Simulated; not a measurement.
# Y2F: a trial structure relaxed, part 3 of 4

Where does Y2F go from the start given, ThAs2 type (P4/nmm, No. 129)?

DFT PBE, scalar-relativistic, plane waves, PAW. Earlier steps stand in the parts before.

## 4. Rough relaxation on the coarse mesh (candidate A)

input.yaml

```yaml
crystal:
  lattice:
    - [4.812465713, 0.0, 0.0]
    - [0.0, 4.812465713, 0.0]
    - [0.0, 0.0, 5.9382982923]
  atoms:
    - { symbol: "Y", position: [0.0, 0.0, 0.0] }
    - { symbol: "Y", position: [0.5, 0.5, 0.0] }
    - { symbol: "Y", position: [0.5, 0.0, 0.4691052233] }
    - { symbol: "Y", position: [0.0, 0.5, 0.5308947767] }
    - { symbol: F, position: [0.5, 0.0, 0.0615100212] }
    - { symbol: F, position: [0.0, 0.5, 0.9384899788] }
basis:
  ecutwfc: 420
kpoints:
  mp_grid: { grid: [4, 4, 4] }
hamiltonian:
  xc: pbe
scf:
  occupations: { method: gaussian, width: 0.1 }
  lower_state_search: "off"
output:
  forces: true
  stress: true
  eigenvalues: true
relax:
  adjacent_minimum: "off"
  f_tol: 0.04
  max_steps: 70
  cell: { stress_tol: 0.4 }
```

Run with:

```bash
$ dft run input.yaml --threads 1 --pin off --max-ram 2560MiB --backend cpu --events-out ev --progress --plain --runs-dir out
```

Output:

```text
Warning: RAYON_NUM_THREADS=1 ignored (pool sized by the plan → 1); use --threads N
Engine: dft, aarch64-unknown-linux-gnu
Pseudopotentials: kind: paw
Pseudopotential: Y, paw, valence charge 11, recommended cutoff 420 eV (normal), Y.paw
Pseudopotential: F, paw, valence charge 7, recommended cutoff 420 eV (normal), F.paw
Functional definition: PBE
  parameter kappa = 0.804
  parameter beta = 0.06672455060314922
  exchange = pbe_x(kappa = kappa, mu = beta*pi^2/3)
  correlation = pbe_c(beta = beta)
Crystal: 6 atoms, lattice volume = 137.530 Å³
Basis set: ecut = 420 eV, 2679 PW (Γ), exchange–correlation on 72×72×80 points (8 copies of the dense FFT grid, shifted against one another)
Bands: 35, of which v1, the nominal top of the filled ones, is band 29 counted from 1 (28 counted from 0)
Symmetry: 16 space group operations
Space group: P4/nmm (ITA 129), of the structure as read, at distance tolerance 5.2e-5 Å
k-points: 18 of 64
Non-local potential: Y, projectors of the file, l = 0: 3, l = 1: 2, l = 2: 2, l = 3: 1
Non-local potential: F, projectors of the file, l = 0: 2, l = 1: 2, l = 2: 1
PAW form: soft (Blöchl's): semilocal exchange-correlation on the pseudo side does not see the compensation charge
PAW one-centre angular grid: Y, 590 points (default); XC on 64 Gauss nodes
PAW one-centre angular grid: F, 110 points (default); XC on 64 Gauss nodes
Initial density: superposition of atomic densities (neutral atoms: chi_scale 0, normalization atom), corrected by the library's trained network
Initial wavefunctions: pseudopotential atomic-orbital guess
Functional: x = pbe(κ = 0.804, μ = 0.2195149727645171), c = pbe(β = 0.06672455060314922)
SCF iter   1: F=—  HF=-17014.795850 eV  |F-HF|=—  |Δ(HF+E_count)|=         —  Δρ=5.13e-3  dr2=7.70e-2  ethr=1.77e-3  ⟨swp⟩=5.4  Hψ=2539  notcnv=0
preconditioner: auto → Kerker (q_TF=auto, 2.363 Å⁻¹)  [metal: Δε(μ)=0.096 eV  Ē_g=6.304 eV  σ=0.100 eV  W_gap=0.49  n_scr=28 (ndim 8)  ℏωp=14.9 eV  f_vac=0.000  D(μ)=5.05/eV (n_scr^D=36)]
SCF iter   2: F=—  HF=-17014.789548 eV  |F-HF|=—  |Δ(HF+E_count)|=   6.30e-3  Δρ=3.07e-3  dr2=2.92e-2  ethr=1.33e-4  ⟨swp⟩=1.0  Hψ=774  notcnv=0
SCF iter   3: F=—  HF=-17014.785590 eV  |F-HF|=—  |Δ(HF+E_count)|=   3.96e-3  Δρ=1.15e-3  dr2=1.42e-3  ethr=5.04e-5  ⟨swp⟩=2.0  Hψ=706  notcnv=0
SCF iter   4: F=—  HF=-17014.785386 eV  |F-HF|=—  |Δ(HF+E_count)|=   2.04e-4  Δρ=6.38e-4  dr2=5.31e-4  ethr=2.44e-6  ⟨swp⟩=2.0  Hψ=1066  notcnv=0
SCF iter   5: F=—  HF=-17014.785271 eV  |F-HF|=—  |Δ(HF+E_count)|=   1.15e-4  Δρ=1.17e-4  dr2=2.42e-5  ethr=9.16e-7  ⟨swp⟩=2.1  Hψ=928  notcnv=0
SCF iter   6: F=—  HF=-17014.785290 eV  |F-HF|=—  |Δ(HF+E_count)|=   1.92e-5  Δρ=4.44e-5  dr2=3.87e-6  ethr=4.17e-8  ⟨swp⟩=2.0  Hψ=1082  notcnv=0
SCF iter   7: F=—  HF=-17014.785290 eV  |F-HF|=—  |Δ(HF+E_count)|=   4.46e-8  Δρ=8.27e-6  dr2=1.22e-7  ethr=6.67e-9  ⟨swp⟩=2.0  Hψ=708  notcnv=0
SCF iter   8: F=-17014.785290 eV  HF=-17014.785290 eV  |F-HF|=1.52e-9  |Δ(HF+E_count)|=   1.08e-8  Δρ=1.84e-6  dr2=6.91e-9  ethr=1.72e-10  ⟨swp⟩=7.3  Hψ=2206  notcnv=0
SCF 1 converged in 8 iterations: F = -17014.785290 eV  dr2 = 6.91e-9
relax step   1: F+E_penalty+E_count = -17014.78529006 eV  Δ(F+E_penalty+E_count) = +0.000e0 eV  max|allowed force component| = 1.337e-1 eV/Å  Δτ_max = 0.0000 Å  P = +0.081 GPa  Ω = 137.530 Å³  (8 SCF iters, dr2 threshold 1.00e-7 eV, accepted)
Crystal: 6 atoms, lattice volume = 137.639 Å³
Initial density: handed on by an earlier stage of this run
Initial wavefunctions: those handed on with the density
iter 1 solved again at ethr=5.11e-4 eV; its pass at ethr=3.10e-3 eV (dr2=2.97e-1 eV) is discarded
SCF iter   1: F=—  HF=-17014.891843 eV  |F-HF|=—  |Δ(HF+E_count)|=         —  Δρ=1.45e-2  dr2=2.91e-1  ethr=5.11e-4  ⟨swp⟩=1.0  Hψ=3154  notcnv=0
preconditioner: auto → Resta (q_TF=auto, 2.362 Å⁻¹)  ε∞=6.6  [insulator: Δε(μ)=0.099 eV  Ē_g=6.268 eV  σ=0.100 eV  W_gap=0.51  n_scr=28 (ndim 8)  ℏωp=14.8 eV  f_vac=0.000  D(μ)=5.81/eV (n_scr^D=40)  ε∞_Penn≈6.6]
SCF iter   2: F=—  HF=-17014.805664 eV  |F-HF|=—  |Δ(HF+E_count)|=   8.62e-2  Δρ=6.65e-3  dr2=6.58e-2  ethr=5.02e-4  ⟨swp⟩=2.0  Hψ=907  notcnv=0
SCF iter   3: F=—  HF=-17014.779888 eV  |F-HF|=—  |Δ(HF+E_count)|=   2.58e-2  Δρ=2.69e-3  dr2=9.12e-3  ethr=1.13e-4  ⟨swp⟩=2.0  Hψ=923  notcnv=0
SCF iter   4: F=—  HF=-17014.777696 eV  |F-HF|=—  |Δ(HF+E_count)|=   2.19e-3  Δρ=8.00e-4  dr2=6.87e-4  ethr=1.57e-5  ⟨swp⟩=2.0  Hψ=1072  notcnv=0
SCF iter   5: F=—  HF=-17014.777566 eV  |F-HF|=—  |Δ(HF+E_count)|=   1.29e-4  Δρ=2.91e-4  dr2=1.10e-4  ethr=1.18e-6  ⟨swp⟩=2.0  Hψ=1082  notcnv=0
SCF iter   6: F=—  HF=-17014.777722 eV  |F-HF|=—  |Δ(HF+E_count)|=   1.56e-4  Δρ=9.12e-5  dr2=4.77e-6  ethr=1.89e-7  ⟨swp⟩=2.0  Hψ=1083  notcnv=0
SCF iter   7: F=-17014.777725 eV  HF=-17014.777725 eV  |F-HF|=2.73e-10  |Δ(HF+E_count)|=   2.84e-6  Δρ=1.04e-5  dr2=1.14e-7  ethr=1.03e-9  ⟨swp⟩=6.8  Hψ=2604  notcnv=0
SCF 2 converged in 7 iterations: F = -17014.777725 eV  dr2 = 1.14e-7
relax step   2: F+E_penalty+E_count = -17014.77772513 eV  Δ(F+E_penalty+E_count) = +7.565e-3 eV  max|allowed force component| = 3.454e-1 eV/Å  Δτ_max = 0.0816 Å  P = -0.056 GPa  Ω = 137.639 Å³  energy of the carried Pulay correction = -1.198e-4 eV  (7 SCF iters, dr2 threshold 6.00e-7 eV, rejected (line search))
Crystal: 6 atoms, lattice volume = 137.460 Å³
iter 1 solved again at ethr=1.39e-4 eV; its pass at ethr=3.10e-3 eV (dr2=8.09e-2 eV) is discarded
SCF iter   1: F=—  HF=-17014.829431 eV  |F-HF|=—  |Δ(HF+E_count)|=         —  Δρ=7.81e-3  dr2=8.21e-2  ethr=1.39e-4  ⟨swp⟩=1.1  Hψ=2789  notcnv=0
preconditioner: auto → Kerker (q_TF=auto, 2.363 Å⁻¹)  [metal: Δε(μ)=0.092 eV  Ē_g=6.248 eV  σ=0.100 eV  W_gap=0.48  n_scr=28 (ndim 8)  ℏωp=14.9 eV  f_vac=0.000  D(μ)=5.30/eV (n_scr^D=40)]
SCF iter   2: F=—  HF=-17014.806786 eV  |F-HF|=—  |Δ(HF+E_count)|=   2.26e-2  Δρ=4.04e-3  dr2=2.90e-2  ethr=1.39e-4  ⟨swp⟩=1.8  Hψ=668  notcnv=0
SCF iter   3: F=—  HF=-17014.795337 eV  |F-HF|=—  |Δ(HF+E_count)|=   1.14e-2  Δρ=9.01e-4  dr2=1.22e-3  ethr=5.00e-5  ⟨swp⟩=2.0  Hψ=901  notcnv=0
SCF iter   4: F=—  HF=-17014.795174 eV  |F-HF|=—  |Δ(HF+E_count)|=   1.63e-4  Δρ=8.11e-4  dr2=5.46e-4  ethr=2.10e-6  ⟨swp⟩=2.0  Hψ=1076  notcnv=0
SCF iter   5: F=—  HF=-17014.795037 eV  |F-HF|=—  |Δ(HF+E_count)|=   1.37e-4  Δρ=1.47e-4  dr2=2.19e-5  ethr=9.42e-7  ⟨swp⟩=2.0  Hψ=1018  notcnv=0
SCF iter   6: F=—  HF=-17014.795069 eV  |F-HF|=—  |Δ(HF+E_count)|=   3.24e-5  Δρ=2.49e-5  dr2=8.00e-7  ethr=3.78e-8  ⟨swp⟩=2.0  Hψ=1083  notcnv=0
SCF iter   7: F=—  HF=-17014.795069 eV  |F-HF|=—  |Δ(HF+E_count)|=   7.50e-7  Δρ=6.65e-6  dr2=5.74e-8  ethr=1.38e-9  ⟨swp⟩=2.0  Hψ=827  notcnv=0
SCF iter   8: F=-17014.795069 eV  HF=-17014.795069 eV  |F-HF|=3.75e-10  |Δ(HF+E_count)|=   2.86e-8  Δρ=1.16e-6  dr2=1.72e-9  ethr=6.62e-12  ⟨swp⟩=3.4  Hψ=2600  notcnv=0
SCF 3 converged in 8 iterations: F = -17014.795069 eV  dr2 = 1.72e-9
relax step   3: F+E_penalty+E_count = -17014.79506853 eV  Δ(F+E_penalty+E_count) = -9.778e-3 eV  max|allowed force component| = 5.077e-2 eV/Å  Δτ_max = 0.0396 Å  P = -0.051 GPa  Ω = 137.460 Å³  energy of the carried Pulay correction = +7.666e-5 eV  (8 SCF iters, accepted)
Crystal: 6 atoms, lattice volume = 136.687 Å³
Basis set: ecut = 420 eV, 2655 PW (Γ), exchange–correlation on 72×72×80 points (8 copies of the dense FFT grid, shifted against one another)
iter 1 solved again at ethr=1.03e-4 eV; its pass at ethr=3.10e-3 eV (dr2=5.95e-2 eV) is discarded
SCF iter   1: F=—  HF=-17014.816203 eV  |F-HF|=—  |Δ(HF+E_count)|=         —  Δρ=5.78e-3  dr2=5.90e-2  ethr=1.03e-4  ⟨swp⟩=1.1  Hψ=2979  notcnv=0
preconditioner: auto → Kerker (q_TF=auto, 2.365 Å⁻¹)  [metal: Δε(μ)=0.085 eV  Ē_g=6.238 eV  σ=0.100 eV  W_gap=0.45  n_scr=28 (ndim 8)  ℏωp=14.9 eV  f_vac=0.000  D(μ)=5.61/eV (n_scr^D=40)]
SCF iter   2: F=—  HF=-17014.803961 eV  |F-HF|=—  |Δ(HF+E_count)|=   1.22e-2  Δρ=2.77e-3  dr2=1.56e-2  ethr=1.02e-4  ⟨swp⟩=2.0  Hψ=694  notcnv=0
preconditioner: auto → Resta (q_TF=auto, 2.365 Å⁻¹)  ε∞=6.7  [insulator: Δε(μ)=0.104 eV  Ē_g=6.267 eV  σ=0.100 eV  W_gap=0.54  n_scr=28 (ndim 8)  ℏωp=14.9 eV  f_vac=0.000  D(μ)=5.48/eV (n_scr^D=40)  ε∞_Penn≈6.7]
SCF iter   3: F=—  HF=-17014.799405 eV  |F-HF|=—  |Δ(HF+E_count)|=   4.56e-3  Δρ=1.31e-3  dr2=2.17e-3  ethr=2.69e-5  ⟨swp⟩=2.0  Hψ=825  notcnv=0
SCF iter   4: F=—  HF=-17014.798899 eV  |F-HF|=—  |Δ(HF+E_count)|=   5.06e-4  Δρ=4.31e-4  dr2=2.22e-4  ethr=3.74e-6  ⟨swp⟩=2.1  Hψ=1037  notcnv=0
SCF iter   5: F=—  HF=-17014.798858 eV  |F-HF|=—  |Δ(HF+E_count)|=   4.08e-5  Δρ=9.50e-5  dr2=1.82e-5  ethr=3.83e-7  ⟨swp⟩=2.0  Hψ=832  notcnv=0
SCF iter   6: F=—  HF=-17014.798887 eV  |F-HF|=—  |Δ(HF+E_count)|=   2.85e-5  Δρ=3.41e-5  dr2=1.01e-6  ethr=3.13e-8  ⟨swp⟩=2.0  Hψ=1086  notcnv=0
SCF iter   7: F=-17014.798887 eV  HF=-17014.798887 eV  |F-HF|=2.83e-9  |Δ(HF+E_count)|=   6.17e-7  Δρ=4.63e-6  dr2=1.98e-8  ethr=2.78e-10  ⟨swp⟩=6.3  Hψ=2590  notcnv=0
SCF 4 converged in 7 iterations: F = -17014.798887 eV  dr2 = 1.98e-8
relax step   4: F+E_penalty+E_count = -17014.79888736 eV  Δ(F+E_penalty+E_count) = -3.819e-3 eV  max|allowed force component| = 5.711e-3 eV/Å  Δτ_max = 0.0315 Å  P = +0.120 GPa  Ω = 136.687 Å³  energy of the carried Pulay correction = +9.278e-4 eV  (7 SCF iters, dr2 threshold 1.61e-7 eV, accepted)
Initial wavefunctions: pseudopotential atomic-orbital guess (no wavefunctions were taken with the density)
iter 1 solved again at ethr=4.98e-8 eV; its pass at ethr=3.10e-3 eV (dr2=2.89e-5 eV) is discarded
SCF iter   1: F=—  HF=-17014.798286 eV  |F-HF|=—  |Δ(HF+E_count)|=         —  Δρ=7.12e-5  dr2=9.17e-7  ethr=4.98e-8  ⟨swp⟩=3.2  Hψ=4127  notcnv=0
preconditioner: auto → Resta (q_TF=auto, 2.365 Å⁻¹)  ε∞=6.6  [insulator: Δε(μ)=0.100 eV  Ē_g=6.276 eV  σ=0.100 eV  W_gap=0.52  n_scr=28 (ndim 8)  ℏωp=14.9 eV  f_vac=0.000  D(μ)=5.39/eV (n_scr^D=40)  ε∞_Penn≈6.6]
SCF iter   2: F=—  HF=-17014.798321 eV  |F-HF|=—  |Δ(HF+E_count)|=   3.58e-5  Δρ=3.42e-5  dr2=2.11e-7  ethr=1.58e-9  ⟨swp⟩=2.0  Hψ=1160  notcnv=0
SCF iter   3: F=—  HF=-17014.798322 eV  |F-HF|=—  |Δ(HF+E_count)|=   1.04e-6  Δρ=9.72e-6  dr2=3.11e-8  ethr=3.65e-10  ⟨swp⟩=2.0  Hψ=1055  notcnv=0
SCF iter   4: F=-17014.798322 eV  HF=-17014.798322 eV  |F-HF|=1.24e-10  |Δ(HF+E_count)|=   4.82e-8  Δρ=1.13e-6  dr2=1.37e-9  ethr=6.62e-12  ⟨swp⟩=3.7  Hψ=2533  notcnv=0
SCF 5 converged in 4 iterations: F = -17014.798322 eV  dr2 = 1.37e-9
relax step   5: F+E_penalty+E_count = -17014.79832248 eV  Δ(F+E_penalty+E_count) = +5.649e-4 eV  max|allowed force component| = 5.609e-3 eV/Å  Δτ_max = 0.0000 Å  P = +0.108 GPa  Ω = 136.687 Å³  stress off target by 1.53e-1 GPa  SCF on the basis re-selected at this cell (its energy is not comparable with the rows above)  (4 SCF iters)
basis re-selected at this cell: Δ(F+E_penalty+E_count) = +5.649e-4 eV, ΔP = -0.011 GPa vs the last step (what re-selecting the basis moved, of the pressure what is left beyond the Pulay correction that the steps carried, after the strain that the cell walked since its last selection, with what the two solves' SCF thresholds leave and, on support functions, any second-order correction that the steps lacked; it is no measure of the basis error at this ecutwfc). This SCF's stress stands 1.53e-1 GPa from its target on what of the cell is left free (relax.cell.stress_tol is 4.00e-1 GPa) and its largest allowed force component is 5.61e-3 eV/Å (relax.f_tol is 4.00e-2 eV/Å): within both
SCF converged after 4 iterations
Free energy (F): -17014.798322 eV
Harris-Foulkes:  -17014.798322 eV  (|F-HF|=1.24e-10)
Internal energy: -17014.771372 eV  (E = F + TS)
E sigma→0 (E₀):  -17014.784847 eV
Entropy (-TS):   -0.026951 eV (-4.492 meV/atom)
Fermi energy:    10.481445 eV
--- Per-component energies (eV) ---
  E_band       = -510.354959
  E_kinetic    = 1635.889690
  E_local      = -3824.758697  (includes V_loc(G=0)·N_el)
  E_nonlocal   = 347.238829
  E_hartree    = 1338.910929
  E_xc         = -853.359173
  E_vxc        = -1001.580129  (∫ρ·V_xc dr)
  E_paw        = -11702.440931  (= ΣΔE_a)
  E_vpaw       = -344.969196  (= ΣTr[D̂ρ^β])
  E_aug_tail   = 0.004144  (compensation charges beyond the density's cutoff)
  E_ewald      = -3956.256162
  E_smearing   = -0.026951  (= −TS)
  E_closure    = -0.000000  (closes the sum)
  Σ components = -17014.798322   (vs F -17014.798322, Δ=0.00e0)
--- Forces (eV/Å), atoms counted from 1 ---
  atom   1  Y      0.00000000     0.00000000    -0.00000000
  atom   2  Y      0.00000000     0.00000000     0.00000000
  atom   3  Y      0.00000000     0.00000000    -0.00108201
  atom   4  Y      0.00000000     0.00000000     0.00108201
  atom   5  F      0.00000000     0.00000000    -0.00560866
  atom   6  F      0.00000000     0.00000000     0.00560866
  max |Σ_I F_I| component: 3.47e-18 eV/Å
--- Stress (GPa, compression-positive) ---
        0.152631       0.000000       0.000000
        0.000000       0.152631       0.000000
        0.000000       0.000000       0.019760
  P = ⅓ Tr σ = 0.1083 GPa (1.083 kbar)
--- Band table (eV; the first three rows and the last of 18) ---
  k-point 0: bands = ["-32.8786", "-32.7845", "-32.3790", "-32.3093", "-16.3907", "-16.3579", "-13.2596", "-13.2596", "-12.7974", "-12.7974", "-12.7737", "-12.6078", "-12.5108", "-12.5108", "-12.2979", "-12.2881", "-12.1453", "-12.1453", "2.2540", "2.2540", "2.2817", "2.3091", "2.3091", "2.3661", "6.4875", "8.9170", "9.1897", "9.5267", "9.5267", "10.6150", "11.0137", "11.0633", "12.4470", "12.4470", "12.6805"]
  k-point 1: bands = ["-32.8781", "-32.7845", "-32.3797", "-32.3091", "-16.3952", "-16.3649", "-13.2554", "-13.2554", "-12.7965", "-12.7965", "-12.7411", "-12.6083", "-12.5155", "-12.5155", "-12.3207", "-12.2729", "-12.1467", "-12.1467", "2.1708", "2.2468", "2.2468", "2.2966", "2.3108", "2.3108", "6.8894", "9.1672", "9.3004", "9.8172", "9.8551", "9.8551", "10.7973", "11.6293", "12.3917", "12.3917", "12.5117"]
  k-point 2: bands = ["-32.8776", "-32.7845", "-32.3804", "-32.3089", "-16.3996", "-16.3721", "-13.2512", "-13.2512", "-12.7956", "-12.7956", "-12.7046", "-12.6088", "-12.5202", "-12.5202", "-12.3463", "-12.2586", "-12.1481", "-12.1481", "2.0708", "2.2249", "2.2400", "2.2400", "2.3121", "2.3121", "7.5207", "8.9385", "9.4457", "9.5019", "10.5247", "10.5247", "10.5533", "11.2627", "11.2627", "12.0977", "12.3621"]
  k-point 17: bands = ["-32.8271", "-32.8271", "-32.3443", "-32.3443", "-16.7883", "-16.7883", "-12.7650", "-12.7650", "-12.7028", "-12.7028", "-12.6083", "-12.6083", "-12.4761", "-12.4761", "-12.2799", "-12.2799", "-12.1119", "-12.1119", "1.2655", "1.2655", "1.6699", "1.6699", "2.0528", "2.0528", "9.2150", "9.2150", "9.3180", "9.3180", "10.9453", "10.9453", "12.0280", "12.0280", "12.2058", "12.2058", "12.6698"]
--- Relaxed structure (4 steps of the walk, 3 accepted, 1 SCFs on fresh bases) ---
  F+E_penalty+E_count = -17014.79832248 eV   max|allowed force component| = 5.609e-3 eV/Å   (the final SCF, on the basis selected at the relaxed cell)
  cell:  # Å, volume = 136.6867 Å³
    - [4.835231179161564, 8.977988325430769e-35, 0.0]
    - [8.977988325430769e-35, 4.835231179161564, 0.0]
    - [0.0, 0.0, 5.84644278200605]
  atoms:
    - { symbol: Y, position: [3.191668006953873e-37, 8.339453969700266e-37, -1.9474978527391335e-19] }
    - { symbol: Y, position: [0.5, 0.5, -1.9474978527391335e-19] }
    - { symbol: Y, position: [0.5, 7.557820988405416e-37, 0.47146891632629395] }
    - { symbol: Y, position: [5.5365669508383426e-37, 0.5, 0.5285310836737059] }
    - { symbol: F, position: [0.5, 8.339453969700253e-37, 0.04953644731031129] }
    - { symbol: F, position: [-2.1038954413185745e-36, 0.5, 0.9504635526896885] }
```

It took 24 s on 1 thread of Arm Neoverse V2, shared host; peak memory 0.37 GiB.

Step by step:

| step | energy from step 1 (eV/cell) | largest force component (eV/Å) | pressure (GPa) | volume (Å³) |
| --- | --- | --- | --- | --- |
| 1 | 0.0000 | 0.1337 | 0.08 | 137.53 |
| 2 | 0.0076 | 0.3454 | -0.06 | 137.64 |
| 3 | -0.0098 | 0.0508 | -0.05 | 137.46 |
| 4 | -0.0136 | 0.0057 | 0.12 | 136.69 |
| 5 | -0.0130 | 0.0056 | 0.11 | 136.69 |

Step 1 is the start. Step 5 repeats the geometry before it on a plane-wave basis chosen anew for that cell, so its energy need not be comparable with the rows above. Step 2 was tried and not accepted.

|  | before | after | change |
| --- | --- | --- | --- |
| a (Å) | 4.812 | 4.835 | +0.5 % |
| b (Å) | 4.812 | 4.835 | +0.5 % |
| c (Å) | 5.938 | 5.846 | -1.5 % |
| volume (Å³/atom) | 22.92 | 22.78 | -0.6 % |
| shortest distance (Å) | 2.420 | 2.435 | +0.6 % |
| space group (0.01 Å) | P4/nmm | P4/nmm | same |

The run keeps the 16 symmetry operations of the start, so it could not have lowered the symmetry.

(Continued in part 4 of 4.)
